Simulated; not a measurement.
# YP: the cost of one run

Program: an electronic-structure code. Level of theory: DFT PBE, scalar-relativistic, plane waves, PAW. These are calculated values, not measurements.

## 1. The system as given

It takes space group P4/nmm (No. 129, tetragonal). Conventional cell: a = 4.004 Å, b = 4.004 Å, c = 25.493 Å, α = 90.00°, β = 90.00°, γ = 90.00°. Y (site symmetry 4mm) has 5 P at 2.83 Å as nearest neighbours. P (site symmetry 4mm) is surrounded by 5 Y at 2.83 Å. Y (site symmetry 4mm) is surrounded by 6 P at 2.83 Å. Around P (site symmetry 4mm) lie 6 Y at 2.83 Å.

Coordinates:

```
Y P
1.0
     4.00364    0.00000    0.00000
     0.00000    4.00364    0.00000
     0.00000    0.00000   25.49300
Y P
4 4
Cartesian
  0.0000 0.0000 8.5000
  2.0018 2.0018 11.3310
  0.0000 0.0000 14.1620
  2.0018 2.0018 16.9930
  2.0018 2.0018 8.5000
  0.0000 0.0000 11.3310
  2.0018 2.0018 14.1620
  0.0000 0.0000 16.9930
```

Slab cut from the bulk at the bulk's listed lattice constants, lower half held.

## 2. Relaxing the atoms

input.yaml

```yaml
crystal:
  lattice:
    - [4.0036386, 0.0, 0.0]
    - [0.0, 4.0036386, 0.0]
    - [0.0, 0.0, 25.4929998333]
  atoms:
    - { symbol: "Y", position: [0.0, 0.0, 0.3334248639] }
    - { symbol: P, position: [0.5, 0.5, 0.3334248639] }
    - { symbol: "Y", position: [0.5, 0.5, 0.4444749512] }
    - { symbol: P, position: [0.0, 0.0, 0.4444749512] }
    - { symbol: "Y", position: [0.0, 0.0, 0.5555250488] }
    - { symbol: P, position: [0.5, 0.5, 0.5555250488] }
    - { symbol: "Y", position: [0.5, 0.5, 0.6665751361] }
    - { symbol: P, position: [0.0, 0.0, 0.6665751361] }
basis:
  ecutwfc: 420
  fft_grid_basis: typed
kpoints:
  mp_grid: { grid: [7, 7, 1] }
hamiltonian:
  xc: pbe
scf:
  occupations: { method: gaussian, width: 0.05 }
output:
  forces: true
  eigenvalues: true
efield:
  axis: 3
  dipole_correction: true
  ramp_width: 0.04
relax:
  adjacent_minimum: "off"
  f_tol: 0.04
  max_steps: 40
  constraints: [{ sites: [0, 1, 2, 3] }]
```

Run with:

```console
> dft run input.yaml --threads 1 --pin off --max-ram 2211MiB --backend cpu --events-out ev --progress --plain --runs-dir out
```

What time and memory should one allow on 1 thread of Intel Xeon Platinum 8259CL at 2.50GHz (Skylake/Cascade Lake), shared host?

About 79 s, with a peak of 0.6 GiB.
